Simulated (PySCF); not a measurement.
# C4H7B: core binding energies at several levels of theory, part 2 of 3

PySCF 2.14.0. Atoms count from 0. The steps go on from the part before.

## 6. Core holes by ΔSCF: PBE, X2C

The job: settings as JSON, then the geometry in Å.

```
{"job": {"kind": "xps", "xc": "PBE"}, "charge": 0, "multiplicity": 1}
B     -1.786200    -0.348094    -1.682961
C     -0.267181    -0.603629    -1.404084
C      0.296481    -0.144921    -0.145502
C      0.747540     0.246581     0.909774
C      1.295316     0.714188     2.173543
H     -2.237748    -0.711681    -2.745721
H     -2.513956     0.183494    -0.879144
H      0.290779    -0.191472    -2.269505
H     -0.127260    -1.698400    -1.529280
H      2.307323     1.128966     2.041861
H      1.366263    -0.106875     2.904484
H      0.666392     1.501868     2.617764
```

With the program's defaults for keys left out, this is: delta-SCF UKS PBE, pcX-2 on the ionised atom, pcseg-1 elsewhere, spin-free X2C.

What it wrote:

```text
ground state, core basis on atom 0 (B), 136 functions
  cycle   1  E = -181.11427783  |g| = 4.61e-01
  cycle   2  E = -181.08379614  |g| = 5.61e-01
  cycle   3  E = -181.17798192  |g| = 6.23e-02
  cycle   4  E = -181.17827547  |g| = 5.59e-02
  cycle   5  E = -181.17902902  |g| = 1.35e-02
  cycle   6  E = -181.17907432  |g| = 3.22e-03
  cycle   7  E = -181.17907654  |g| = 4.45e-04
  E(ground) = -181.17870873 Eh
hole in B 1s of atom 0
  cycle   1  E = -173.57732470  |g| = 1.16e+00
  cycle   2  E = -171.28346492  |g| = 2.16e+00
  cycle   3  E = -173.76310521  |g| = 5.84e-01
  cycle   4  E = -173.24009042  |g| = 8.98e-01
  cycle   5  E = -173.94843240  |g| = 2.45e-01
  cycle   6  E = -173.93295355  |g| = 3.46e-01
  cycle   7  E = -173.93840528  |g| = 2.92e-01
  cycle   8  E = -173.96181280  |g| = 2.43e-01
  cycle   9  E = -173.99388426  |g| = 1.54e-01
  cycle  10  E = -174.00886742  |g| = 8.06e-02
  cycle  11  E = -174.00897608  |g| = 7.80e-02
  cycle  12  E = -174.01185270  |g| = 5.04e-02
  cycle  13  E = -174.01340387  |g| = 2.49e-02
  cycle  14  E = -174.01392542  |g| = 3.57e-03
  cycle  15  E = -174.01393140  |g| = 1.86e-03
  cycle  16  E = -174.01393395  |g| = 1.80e-04
  E(ion) = -174.01362183 Eh   <S^2> = 1.1803   hole on atom = 1.000   binding energy = 194.972 eV
ground state, core basis on atom 1 (C), 136 functions
  cycle   1  E = -181.18517536  |g| = 7.22e-02
  cycle   2  E = -181.18497207  |g| = 3.14e-02
  cycle   3  E = -181.18394653  |g| = 7.02e-02
  cycle   4  E = -181.18520010  |g| = 1.08e-02
  cycle   5  E = -181.18522780  |g| = 5.02e-04
  cycle   6  E = -181.18522792  |g| = 1.61e-04
  E(ground) = -181.18510239 Eh
hole in C 1s of atom 1
  cycle   1  E = -169.96317469  |g| = 1.53e+00
  cycle   2  E = -168.85740331  |g| = 2.07e+00
  cycle   3  E = -170.22080021  |g| = 7.65e-01
  cycle   4  E = -170.32460575  |g| = 6.08e-01
  cycle   5  E = -170.51621115  |g| = 7.58e-02
  cycle   6  E = -170.51850422  |g| = 2.97e-02
  cycle   7  E = -170.51904195  |g| = 4.16e-03
  cycle   8  E = -170.51904910  |g| = 1.90e-03
  cycle   9  E = -170.51905175  |g| = 4.51e-04
  E(ion) = -170.51888844 Eh   <S^2> = 0.7597   hole on atom = 1.000   binding energy = 290.242 eV
ground state, core basis on atom 2 (C), 136 functions
  cycle   1  E = -181.19015570  |g| = 7.48e-02
  cycle   2  E = -181.18968150  |g| = 4.85e-02
  cycle   3  E = -181.18856720  |g| = 8.22e-02
  cycle   4  E = -181.19020862  |g| = 1.41e-02
  cycle   5  E = -181.19026163  |g| = 5.99e-04
  cycle   6  E = -181.19026150  |g| = 2.01e-04
  E(ground) = -181.19013246 Eh
hole in C 1s of atom 2
  cycle   1  E = -169.99703712  |g| = 1.53e+00
  cycle   2  E = -168.37587283  |g| = 2.31e+00
  cycle   3  E = -170.28525267  |g| = 7.62e-01
  cycle   4  E = -170.41548684  |g| = 5.27e-01
  cycle   5  E = -170.54832491  |g| = 1.68e-01
  cycle   6  E = -170.56404761  |g| = 3.13e-02
  cycle   7  E = -170.56449064  |g| = 1.18e-02
  cycle   8  E = -170.56456662  |g| = 1.99e-03
  cycle   9  E = -170.56457180  |g| = 1.18e-03
  cycle  10  E = -170.56457455  |g| = 4.70e-04
  E(ion) = -170.56442465 Eh   <S^2> = 0.7776   hole on atom = 1.000   binding energy = 289.140 eV
ground state, core basis on atom 3 (C), 136 functions
  cycle   1  E = -181.19009914  |g| = 7.80e-02
  cycle   2  E = -181.18809412  |g| = 9.39e-02
  cycle   3  E = -181.18862345  |g| = 8.15e-02
  cycle   4  E = -181.19030679  |g| = 6.06e-03
  cycle   5  E = -181.19031720  |g| = 4.61e-04
  E(ground) = -181.19017234 Eh
hole in C 1s of atom 3
  cycle   1  E = -169.99668798  |g| = 1.53e+00
  cycle   2  E = -168.33890440  |g| = 2.31e+00
  cycle   3  E = -170.33402691  |g| = 6.82e-01
  cycle   4  E = -170.43235448  |g| = 5.01e-01
  cycle   5  E = -170.54460082  |g| = 1.93e-01
  cycle   6  E = -170.56476453  |g| = 3.86e-02
  cycle   7  E = -170.56548061  |g| = 9.84e-03
  cycle   8  E = -170.56553368  |g| = 2.46e-03
  cycle   9  E = -170.56554004  |g| = 1.11e-03
  cycle  10  E = -170.56554206  |g| = 5.29e-04
  cycle  11  E = -170.56554269  |g| = 1.34e-04
  E(ion) = -170.56535420 Eh   <S^2> = 0.7775   hole on atom = 1.000   binding energy = 289.116 eV
ground state, core basis on atom 4 (C), 136 functions
  cycle   1  E = -181.18526957  |g| = 7.23e-02
  cycle   2  E = -181.18518662  |g| = 2.30e-02
  cycle   3  E = -181.18479433  |g| = 4.55e-02
  cycle   4  E = -181.18526514  |g| = 1.36e-02
  cycle   5  E = -181.18531300  |g| = 3.68e-04
  cycle   6  E = -181.18531292  |g| = 1.93e-04
  E(ground) = -181.18504321 Eh
hole in C 1s of atom 4
  cycle   1  E = -169.96175252  |g| = 1.52e+00
  cycle   2  E = -168.39985274  |g| = 2.27e+00
  cycle   3  E = -170.10658007  |g| = 8.46e-01
  cycle   4  E = -170.26113703  |g| = 6.86e-01
  cycle   5  E = -170.50568495  |g| = 7.40e-02
  cycle   6  E = -170.50801938  |g| = 3.25e-02
  cycle   7  E = -170.50866734  |g| = 7.57e-03
  cycle   8  E = -170.50869421  |g| = 2.58e-03
  cycle   9  E = -170.50869826  |g| = 5.55e-04
  cycle  10  E = -170.50869802  |g| = 2.68e-04
  E(ion) = -170.50843241 Eh   <S^2> = 0.7600   hole on atom = 1.000   binding energy = 290.525 eV
```

It took 19 s on 1 thread of Arm Neoverse V1, shared host; peak memory 0.47 GiB.

Binding energies by hole, beside the orbital energy of the ground state; the difference holds orbital relaxation and, for a density functional, its self-interaction error:

| hole | stands for | environment | ΔSCF (eV) | −ε (eV) | ⟨S²⟩ |
| --- | --- | --- | --- | --- | --- |
| B1s on B0 | B0 | boron bonded to C, 2 H | 194.97 (doubtful) | 177.5 | 1.180 |
| C1s on C1 | C1 | propargylic sp3 CH2 bonded to B | 290.24 | 269.5 | 0.760 |
| C1s on C2 | C2 | alkyne carbon | 289.14 | 268.7 | 0.778 |
| C1s on C3 | C3 | alkyne carbon | 289.12 | 268.7 | 0.777 |
| C1s on C4 | C4 | propargylic methyl carbon | 290.53 | 269.5 | 0.760 |

Doubtful: the ion did not converge, its hole moved, or its ⟨S²⟩ is well above 0.75.

## 7. Core holes by ΔSCF: HF, X2C

Same as in step 6 but for these lines:

```diff
@@ -1,2 +1,2 @@
-{"job": {"kind": "xps", "xc": "PBE"}, "charge": 0, "multiplicity": 1}
+{"job": {"kind": "xps", "xc": "HF"}, "charge": 0, "multiplicity": 1}
 B     -1.786200    -0.348094    -1.682961
```

With the program's defaults for keys left out, this is: delta-SCF UKS HF, pcX-2 on the ionised atom, pcseg-1 elsewhere, spin-free X2C.

What it wrote:

```text
ground state, core basis on atom 0 (B), 136 functions
  cycle   1  E = -180.11947921  |g| = 3.91e-01
  cycle   2  E = -180.17879049  |g| = 1.28e-01
  cycle   3  E = -180.18401310  |g| = 4.50e-02
  cycle   4  E = -180.18473294  |g| = 5.38e-03
  cycle   5  E = -180.18474937  |g| = 1.74e-03
  cycle   6  E = -180.18475096  |g| = 8.71e-04
  cycle   7  E = -180.18475125  |g| = 2.74e-04
  E(ground) = -180.18475125 Eh
hole in B 1s of atom 0
  cycle   1  E = -172.56965382  |g| = 1.13e+00
  cycle   2  E = -172.57969452  |g| = 8.16e-01
  cycle   3  E = -172.91279386  |g| = 2.73e-01
  cycle   4  E = -172.95509250  |g| = 5.67e-02
  cycle   5  E = -172.95934422  |g| = 3.14e-02
  cycle   6  E = -172.96139603  |g| = 1.81e-02
  cycle   7  E = -172.96239321  |g| = 9.06e-03
  cycle   8  E = -172.96284480  |g| = 4.99e-03
  cycle   9  E = -172.96297078  |g| = 3.36e-03
  cycle  10  E = -172.96303400  |g| = 1.71e-03
  cycle  11  E = -172.96305003  |g| = 8.31e-04
  cycle  12  E = -172.96305244  |g| = 6.10e-04
  cycle  13  E = -172.96305428  |g| = 4.93e-04
  E(ion) = -172.96305428 Eh   <S^2> = 0.7808   hole on atom = 1.000   binding energy = 196.512 eV
ground state, core basis on atom 1 (C), 136 functions
  cycle   1  E = -180.19239862  |g| = 2.53e-02
  cycle   2  E = -180.19246150  |g| = 4.34e-03
  cycle   3  E = -180.19246452  |g| = 3.03e-03
  cycle   4  E = -180.19246683  |g| = 4.28e-04
  E(ground) = -180.19246683 Eh
hole in C 1s of atom 1
  cycle   1  E = -168.95269517  |g| = 1.50e+00
  cycle   2  E = -169.29918334  |g| = 7.62e-01
  cycle   3  E = -169.49345175  |g| = 1.44e-01
  cycle   4  E = -169.50143196  |g| = 5.73e-02
  cycle   5  E = -169.50312744  |g| = 1.60e-02
  cycle   6  E = -169.50352528  |g| = 9.16e-03
  cycle   7  E = -169.50373058  |g| = 4.11e-03
  cycle   8  E = -169.50378076  |g| = 2.47e-03
  cycle   9  E = -169.50380348  |g| = 2.18e-03
  cycle  10  E = -169.50383576  |g| = 1.90e-03
  cycle  11  E = -169.50388987  |g| = 1.33e-03
  cycle  12  E = -169.50392594  |g| = 5.63e-04
  cycle  13  E = -169.50393003  |g| = 2.20e-04
  E(ion) = -169.50393003 Eh   <S^2> = 0.7974   hole on atom = 1.000   binding energy = 290.850 eV
ground state, core basis on atom 2 (C), 136 functions
  cycle   1  E = -180.19838175  |g| = 3.05e-02
  cycle   2  E = -180.19848997  |g| = 4.98e-03
  cycle   3  E = -180.19849582  |g| = 2.46e-03
  cycle   4  E = -180.19849719  |g| = 5.23e-04
  cycle   5  E = -180.19849728  |g| = 2.63e-04
  E(ground) = -180.19849728 Eh
hole in C 1s of atom 2
  cycle   1  E = -168.97671250  |g| = 1.50e+00
  cycle   2  E = -169.19839991  |g| = 9.89e-01
  cycle   3  E = -169.52233608  |g| = 2.16e-01
  cycle   4  E = -169.54211267  |g| = 5.69e-02
  cycle   5  E = -169.54449753  |g| = 2.70e-02
  cycle   6  E = -169.54649134  |g| = 2.42e-02
  cycle   7  E = -169.54959759  |g| = 2.09e-02
  cycle   8  E = -169.55462160  |g| = 1.28e-02
  cycle   9  E = -169.55487472  |g| = 3.53e-03
  cycle  10  E = -169.55492053  |g| = 1.17e-03
  cycle  11  E = -169.55492066  |g| = 8.86e-04
  cycle  12  E = -169.55492276  |g| = 5.28e-04
  cycle  13  E = -169.55492403  |g| = 9.47e-05
  E(ion) = -169.55492403 Eh   <S^2> = 1.1587   hole on atom = 1.000   binding energy = 289.626 eV
ground state, core basis on atom 3 (C), 136 functions
  cycle   1  E = -180.19866268  |g| = 2.75e-02
  cycle   2  E = -180.19873149  |g| = 1.11e-02
  cycle   3  E = -180.19875444  |g| = 5.61e-03
  cycle   4  E = -180.19876182  |g| = 3.19e-04
  E(ground) = -180.19876182 Eh
hole in C 1s of atom 3
  cycle   1  E = -168.97792917  |g| = 1.50e+00
  cycle   2  E = -169.20760303  |g| = 9.82e-01
  cycle   3  E = -169.52583833  |g| = 2.11e-01
  cycle   4  E = -169.54496847  |g| = 5.75e-02
  cycle   5  E = -169.54734932  |g| = 2.68e-02
  cycle   6  E = -169.54933127  |g| = 2.35e-02
  cycle   7  E = -169.55237369  |g| = 2.00e-02
  cycle   8  E = -169.55669765  |g| = 1.18e-02
  cycle   9  E = -169.55697890  |g| = 2.57e-03
  cycle  10  E = -169.55699887  |g| = 8.60e-04
  cycle  11  E = -169.55699972  |g| = 4.10e-04
  E(ion) = -169.55699972 Eh   <S^2> = 1.1312   hole on atom = 1.000   binding energy = 289.577 eV
ground state, core basis on atom 4 (C), 136 functions
  cycle   1  E = -180.19188539  |g| = 2.39e-02
  cycle   2  E = -180.19193433  |g| = 4.51e-03
  cycle   3  E = -180.19193882  |g| = 2.69e-03
  cycle   4  E = -180.19194048  |g| = 5.65e-04
  cycle   5  E = -180.19194059  |g| = 2.48e-04
  E(ground) = -180.19194059 Eh
hole in C 1s of atom 4
  cycle   1  E = -168.94160363  |g| = 1.49e+00
  cycle   2  E = -169.29778183  |g| = 7.34e-01
  cycle   3  E = -169.47548540  |g| = 1.36e-01
  cycle   4  E = -169.48263183  |g| = 5.66e-02
  cycle   5  E = -169.48429331  |g| = 1.66e-02
  cycle   6  E = -169.48475436  |g| = 9.78e-03
  cycle   7  E = -169.48500074  |g| = 4.27e-03
  cycle   8  E = -169.48505666  |g| = 2.63e-03
  cycle   9  E = -169.48508274  |g| = 2.36e-03
  cycle  10  E = -169.48511947  |g| = 2.06e-03
  cycle  11  E = -169.48519844  |g| = 1.17e-03
  cycle  12  E = -169.48522545  |g| = 3.51e-04
  cycle  13  E = -169.48522627  |g| = 1.36e-04
  E(ion) = -169.48522627 Eh   <S^2> = 0.8029   hole on atom = 1.000   binding energy = 291.345 eV
```

Run time: 15 s. Hardware: 1 thread of Arm Neoverse V1, shared host; peak memory 0.42 GiB.

Binding energies by hole, beside the orbital energy of the ground state; the difference holds orbital relaxation and, for a density functional, its self-interaction error:

| hole | stands for | environment | ΔSCF (eV) | −ε (eV) | ⟨S²⟩ |
| --- | --- | --- | --- | --- | --- |
| B1s on B0 | B0 | boron bonded to C, 2 H | 196.51 | 207.2 | 0.781 |
| C1s on C1 | C1 | propargylic sp3 CH2 bonded to B | 290.85 | 305.9 | 0.797 |
| C1s on C2 | C2 | alkyne carbon | 289.63 (doubtful) | 305.4 | 1.159 |
| C1s on C3 | C3 | alkyne carbon | 289.58 (doubtful) | 305.3 | 1.131 |
| C1s on C4 | C4 | propargylic methyl carbon | 291.34 | 306.1 | 0.803 |

Doubtful: the ion did not converge, its hole moved, or its ⟨S²⟩ is well above 0.75.

## 8. X-ray photoelectron lines: SCAN, X2C

Same as in step 7 but for these lines:

```diff
@@ -1,2 +1,2 @@
-{"job": {"kind": "xps", "xc": "HF"}, "charge": 0, "multiplicity": 1}
+{"job": {"kind": "xps", "basis": "pcX-1"}, "charge": 0, "multiplicity": 1}
 B     -1.786200    -0.348094    -1.682961
```

Level: delta-SCF UKS SCAN, pcX-1 on the ionised atom, pcseg-1 elsewhere, spin-free X2C.

What it wrote:

```text
ground state, core basis on atom 0 (B), 115 functions
  cycle   1  E = -181.26099464  |g| = 4.36e-01
  cycle   2  E = -181.25553614  |g| = 4.52e-01
  cycle   3  E = -181.31811990  |g| = 4.55e-02
  cycle   4  E = -181.31824828  |g| = 4.21e-02
  cycle   5  E = -181.31868593  |g| = 1.14e-02
  cycle   6  E = -181.31871950  |g| = 2.29e-03
  cycle   7  E = -181.31872095  |g| = 4.80e-04
  E(ground) = -181.32717999 Eh
hole in B 1s of atom 0
  cycle   1  E = -173.69872282  |g| = 1.14e+00
  cycle   2  E = -171.79001193  |g| = 1.94e+00
  cycle   3  E = -173.87751128  |g| = 5.71e-01
  cycle   4  E = -173.84537461  |g| = 5.93e-01
  cycle   5  E = -174.08739600  |g| = 1.72e-01
  cycle   6  E = -174.05364716  |g| = 3.03e-01
  cycle   7  E = -174.08876693  |g| = 2.18e-01
  cycle   8  E = -174.10209919  |g| = 1.76e-01
  cycle   9  E = -174.11467360  |g| = 1.24e-01
  cycle  10  E = -174.12221135  |g| = 7.78e-02
  cycle  11  E = -174.12519813  |g| = 4.69e-02
  cycle  12  E = -174.12637875  |g| = 2.63e-02
  cycle  13  E = -174.12683350  |g| = 9.77e-03
  cycle  14  E = -174.12689383  |g| = 4.03e-03
  cycle  15  E = -174.12690602  |g| = 9.62e-04
  cycle  16  E = -174.12690771  |g| = 2.64e-04
  E(ion) = -174.13531660 Eh   <S^2> = 1.3192   hole on atom = 1.000   binding energy = 195.701 eV
ground state, core basis on atom 1 (C), 115 functions
  cycle   1  E = -181.32114621  |g| = 2.94e-02
  cycle   2  E = -181.32105301  |g| = 3.25e-02
  cycle   3  E = -181.32129090  |g| = 7.45e-03
  cycle   4  E = -181.32128535  |g| = 9.06e-03
  cycle   5  E = -181.32130700  |g| = 4.74e-04
  cycle   6  E = -181.32130561  |g| = 1.03e-04
  E(ground) = -181.32853122 Eh
hole in C 1s of atom 1
  cycle   1  E = -170.06612125  |g| = 1.51e+00
  cycle   2  E = -169.35174157  |g| = 1.79e+00
  cycle   3  E = -170.40289222  |g| = 6.61e-01
  cycle   4  E = -170.50495620  |g| = 4.74e-01
  cycle   5  E = -170.62322853  |g| = 5.88e-02
  cycle   6  E = -170.62467101  |g| = 2.15e-02
  cycle   7  E = -170.62496322  |g| = 5.00e-03
  cycle   8  E = -170.62499300  |g| = 2.68e-03
  cycle   9  E = -170.62500681  |g| = 1.92e-03
  cycle  10  E = -170.62501667  |g| = 1.26e-03
  cycle  11  E = -170.62502571  |g| = 8.73e-04
  cycle  12  E = -170.62503018  |g| = 4.70e-04
  E(ion) = -170.63114696 Eh   <S^2> = 0.7695   hole on atom = 1.000   binding energy = 291.091 eV
ground state, core basis on atom 2 (C), 115 functions
  cycle   1  E = -181.32241823  |g| = 4.56e-02
  cycle   2  E = -181.32110433  |g| = 8.48e-02
  cycle   3  E = -181.32272761  |g| = 2.47e-02
  cycle   4  E = -181.32288379  |g| = 3.62e-03
  cycle   5  E = -181.32288931  |g| = 6.14e-04
  cycle   6  E = -181.32288903  |g| = 1.28e-04
  E(ground) = -181.33065752 Eh
hole in C 1s of atom 2
  cycle   1  E = -170.09663189  |g| = 1.51e+00
  cycle   2  E = -168.95938685  |g| = 2.02e+00
  cycle   3  E = -170.38881171  |g| = 7.61e-01
  cycle   4  E = -170.57777845  |g| = 4.03e-01
  cycle   5  E = -170.65967767  |g| = 1.15e-01
  cycle   6  E = -170.66746904  |g| = 2.60e-02
  cycle   7  E = -170.66800799  |g| = 1.10e-02
  cycle   8  E = -170.66830865  |g| = 7.16e-03
  cycle   9  E = -170.66851018  |g| = 3.71e-03
  cycle  10  E = -170.66854318  |g| = 2.11e-03
  cycle  11  E = -170.66854813  |g| = 6.45e-04
  cycle  12  E = -170.66854826  |g| = 2.63e-04
  E(ion) = -170.67511778 Eh   <S^2> = 0.8389   hole on atom = 1.000   binding energy = 289.952 eV
ground state, core basis on atom 3 (C), 115 functions
  cycle   1  E = -181.32204187  |g| = 6.69e-02
  cycle   2  E = -181.31454967  |g| = 1.82e-01
  cycle   3  E = -181.32308368  |g| = 8.61e-03
  cycle   4  E = -181.32310240  |g| = 3.64e-03
  cycle   5  E = -181.32310515  |g| = 2.69e-04
  E(ground) = -181.33081998 Eh
hole in C 1s of atom 3
  cycle   1  E = -170.09701760  |g| = 1.51e+00
  cycle   2  E = -168.95107694  |g| = 2.01e+00
  cycle   3  E = -170.41852613  |g| = 7.15e-01
  cycle   4  E = -170.58039553  |g| = 4.03e-01
  cycle   5  E = -170.65858589  |g| = 1.31e-01
  cycle   6  E = -170.66862037  |g| = 3.24e-02
  cycle   7  E = -170.66932316  |g| = 1.11e-02
  cycle   8  E = -170.66961607  |g| = 7.13e-03
  cycle   9  E = -170.66979606  |g| = 4.42e-03
  cycle  10  E = -170.66983555  |g| = 2.10e-03
  cycle  11  E = -170.66984221  |g| = 6.84e-04
  cycle  12  E = -170.66984280  |g| = 2.50e-04
  E(ion) = -170.67631804 Eh   <S^2> = 0.8343   hole on atom = 1.000   binding energy = 289.924 eV
ground state, core basis on atom 4 (C), 115 functions
  cycle   1  E = -181.32117732  |g| = 4.52e-02
  cycle   2  E = -181.31967142  |g| = 8.77e-02
  cycle   3  E = -181.32149900  |g| = 2.42e-02
  cycle   4  E = -181.32164724  |g| = 3.45e-03
  cycle   5  E = -181.32165004  |g| = 4.33e-04
  E(ground) = -181.32852855 Eh
hole in C 1s of atom 4
  cycle   1  E = -170.06288369  |g| = 1.50e+00
  cycle   2  E = -169.41509806  |g| = 1.75e+00
  cycle   3  E = -170.39417378  |g| = 6.53e-01
  cycle   4  E = -170.49289378  |g| = 4.73e-01
  cycle   5  E = -170.61096786  |g| = 5.26e-02
  cycle   6  E = -170.61211521  |g| = 2.03e-02
  cycle   7  E = -170.61237591  |g| = 5.15e-03
  cycle   8  E = -170.61240729  |g| = 2.88e-03
  cycle   9  E = -170.61242120  |g| = 1.99e-03
  cycle  10  E = -170.61243427  |g| = 1.26e-03
  cycle  11  E = -170.61244212  |g| = 8.91e-04
  cycle  12  E = -170.61244731  |g| = 5.49e-04
  cycle  13  E = -170.61244955  |g| = 2.08e-04
  E(ion) = -170.61875031 Eh   <S^2> = 0.7712   hole on atom = 1.000   binding energy = 291.428 eV
```

It took 24 s on 1 thread of Arm Neoverse V1, shared host; peak memory 0.42 GiB.

The holes in one table. −ε is the ground-state orbital energy:

```csv
hole,stands for,environment,ΔSCF (eV),−ε (eV),⟨S²⟩
B1s on B0,B0,"boron bonded to C, 2 H",195.70 (doubtful),180.4,1.319
C1s on C1,C1,propargylic sp3 CH2 bonded to B,291.09,273.9,0.769
C1s on C2,C2,alkyne carbon,289.95,273.1,0.839
C1s on C3,C3,alkyne carbon,289.92,273.1,0.834
C1s on C4,C4,propargylic methyl carbon,291.43,274.0,0.771
```

Doubtful: the ion did not converge, its hole moved, or its ⟨S²⟩ is well above 0.75. Rows just under that mark are hardly safer.

(Part 2 of 3 ends here.)
